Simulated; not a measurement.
**AsH3: harmonic frequencies at the relaxed geometry, by script**

At which frequencies does AsH3 vibrate? Aim: harmonic frequencies at the relaxed geometry, for AsH3, run from a script.

Computed with an electronic-structure code, driven from Python. Level of theory: B3LYP/def2-TZVP.

## (1) The system

Bond lengths: As1–H2 1.564 Å, As1–H3 1.564 Å, As1–H4 1.564 Å. Angles: H2–As1–H3 92.1°, H2–As1–H4 92.1°, H3–As1–H4 92.1°.

No structure file is read: the coordinates are typed or built in the script.

## (2) The script

Input file ash3.py:

```python
"""Harmonic frequencies of AsH3 at its relaxed geometry."""

import warnings

import dft as az
from ase import Atoms
from ase.thermochemistry import IdealGasThermo
import numpy as np

warnings.simplefilter("ignore", az.DeckWarning)

molecule = (
    az.Crystal.molecule()
    .atom("As", (0.0136, -0.0223, 0.6513))
    .atom("H", (-0.7819, -1.0343, -0.2366))
    .atom("H", (-0.5179, 1.2007, -0.1655))
    .atom("H", (1.2862, -0.144, -0.2492))
)

model = molecule.calculation().basis(gaussian="def2-TZVP").functional("B3LYP")
symbols = [site.symbol for site in molecule.cartesian_sites]
start = np.array([site.position_ang for site in molecule.cartesian_sites], dtype=float)
r = model.relax(force_tolerance=0.003, max_steps=100).run(threads=1, pin="off").report
end = np.array(r["positions_ang"])

print("final positions (A) and the move of each atom")
for symbol, xyz, old in zip(symbols, end, start):
    print(f"{symbol:2s} {xyz[0]:10.5f} {xyz[1]:10.5f} {xyz[2]:10.5f}   {np.linalg.norm(xyz - old):7.4f}")

# frequencies need a stationary point, so they are taken at the relaxed geometry
minimum = az.Crystal.molecule()
for symbol, place in zip(symbols, end):
    minimum = minimum.atom(symbol, place.tolist())
vibrating = minimum.calculation()
vibrating = vibrating.basis(gaussian="def2-TZVP")
vibrating = vibrating.functional("B3LYP").phonons(temperatures=(100, 500, 100))
vib = vibrating.run(threads=1, pin="off").report["vibrations"]
sums = vib["harmonic_sums"]
modes = [m["omega_inv_cm"] for m in sums["modes_at_gamma"] if m["rigid_motion"] == "no"]
for number, w in enumerate(modes, start=1):
    print(f"mode {number:2d} {w:9.1f} 1/cm {w / 8065.544 * 1000:8.2f} meV")
print("imaginary modes:", sum(w < 0 for w in modes), " zero-point energy:", round(sums["zero_point_energy_ev"], 4), "eV")
# rigid rotor and ideal gas, symmetry number taken as one
gas = IdealGasThermo(vib_energies=[w / 8065.544 for w in modes if w > 0], geometry="linear" if len(modes) == 3 * len(symbols) - 5 else "nonlinear",
                     atoms=Atoms(symbols, positions=end), symmetrynumber=1, spin=0.0)
print(f"H(298 K) - E = {gas.get_enthalpy(298.15, verbose=False):.4f} eV")
print(f"S(298 K, 1 bar) = {96485.33 * gas.get_entropy(298.15, 1e5, verbose=False):.1f} J/(mol K) with symmetry number 1")
```

## (3) The calls as engine input

The engine receives this input (first run):

```yaml
crystal:
  periodic: [false, false, false]
  atoms:
    - { symbol: As, position_ang: [0.0136, -0.0223, 0.6513] }
    - { symbol: H, position_ang: [-0.7819, -1.0343, -0.2366] }
    - { symbol: H, position_ang: [-0.5179, 1.2007, -0.1655] }
    - { symbol: H, position_ang: [1.2862, -0.144, -0.2492] }
basis:
  gaussian:
    orbitals: def2-TZVP
hamiltonian:
  xc: b3lyp
relax:
  f_tol: 0.003
  max_steps: 100
```

## (4) The run

Run with:

```console
$ python ash3.py
```

The program printed:

```text
final positions (A) and the move of each atom
As    0.01327   -0.02177    0.63608    0.0152
H    -0.76225   -1.00827   -0.23103    0.0331
H    -0.50487    1.17050   -0.16172    0.0331
H     1.25385   -0.14036   -0.24333    0.0331
mode  1     933.4 1/cm   115.73 meV
mode  2    1017.7 1/cm   126.18 meV
mode  3    1017.7 1/cm   126.18 meV
mode  4    2178.5 1/cm   270.11 meV
mode  5    2189.7 1/cm   271.49 meV
mode  6    2189.7 1/cm   271.49 meV
imaginary modes: 0  zero-point energy: 0.5906 eV
H(298 K) - E = 0.6965 eV
S(298 K, 1 bar) = 232.1 J/(mol K) with symmetry number 1
```

It took 9.2 s on 1 thread of Intel Xeon 6975P-C (Granite Rapids), shared host; peak memory 0.24 GiB.

## (5) Inputs of later runs

The engine's inputs for the other runs:

Run 2, against run 1:

```diff
@@ -4,4 +4,4 @@
-    - { symbol: As, position_ang: [0.0136, -0.0223, 0.6513] }
-    - { symbol: H, position_ang: [-0.7819, -1.0343, -0.2366] }
-    - { symbol: H, position_ang: [-0.5179, 1.2007, -0.1655] }
-    - { symbol: H, position_ang: [1.2862, -0.144, -0.2492] }
+    - { symbol: As, position_ang: [0.013266210049997972, -0.021774620091344756, 0.6360768814647291] }
+    - { symbol: H, position_ang: [-0.7622464481679703, -1.0082687248246816, -0.23103173179894937] }
+    - { symbol: H, position_ang: [-0.5048738566695082, 1.1705010217499938, -0.1617193275398659] }
+    - { symbol: H, position_ang: [1.2538540947874803, -0.14035767683396722, -0.24332582212591386] }
@@ -13,3 +13,5 @@
-relax:
-  f_tol: 0.003
-  max_steps: 100
+phonons:
+  temperatures:
+    t_min: 100.0
+    t_max: 500.0
+    t_step: 100.0
```

## (6) The engine's runs

The 2 runs, in the order started:

```csv
run,kind of run,energy from run 2 (eV),SCF cycles in all,CPU time (s)
1,relaxation,0.0000,55,2.7
2,phonons,0.0000,117,6
```

## (7) The relaxation of run 1, step by step

Step by step:

```csv
step,E - E(step 1) (eV),largest force component (eV/Å)
1,0.0000,0.9445
2,-0.0349,0.2089
3,-0.0364,0.0397
4,-0.0365,0.0001
```

Step 1 is the start.

Before: Bond lengths: As1–H2 1.564 Å, As1–H3 1.564 Å, As1–H4 1.564 Å. Angles: H2–As1–H3 92.1°, H2–As1–H4 92.1°, H3–As1–H4 92.1°.

After: Bond lengths: As1–H2 1.525 Å, As1–H3 1.525 Å, As1–H4 1.525 Å. Angles: H2–As1–H3 92.0°, H2–As1–H4 92.0°, H3–As1–H4 92.0°.

## (8) Vibrations

Frequencies (cm⁻¹; negative: imaginary): 933, 1018, 1018, 2179, 2190, 2190.

## (9) What came out

| quantity | value |
| --- | --- |
| runs compared | 2 |
| moves of the relaxation of run 1 | 3 |
| energy gained in run 1 | 0.036 eV |
| last largest force component of run 1 | 0.0001 eV/Å |
| highest frequency | 2190 cm⁻¹ |
| imaginary modes | 0 |
| zero-point energy | 0.591 eV |

In words: Run 1: After 3 moves the largest shift is 0.033 Å. All frequencies are real, so the geometry is a minimum. The values are harmonic; measured fundamentals also hold anharmonic shifts, mostly downward for stretches. Reading the output:
- The frequencies are harmonic and unscaled, in a modest basis.
- b3lyp holds the VWN-RPA fit, as in Gaussian; the form of ORCA and Turbomole is b3lyp5.
- The entropy takes a symmetry number of 1; a symmetric molecule's is lower by R ln(sigma).
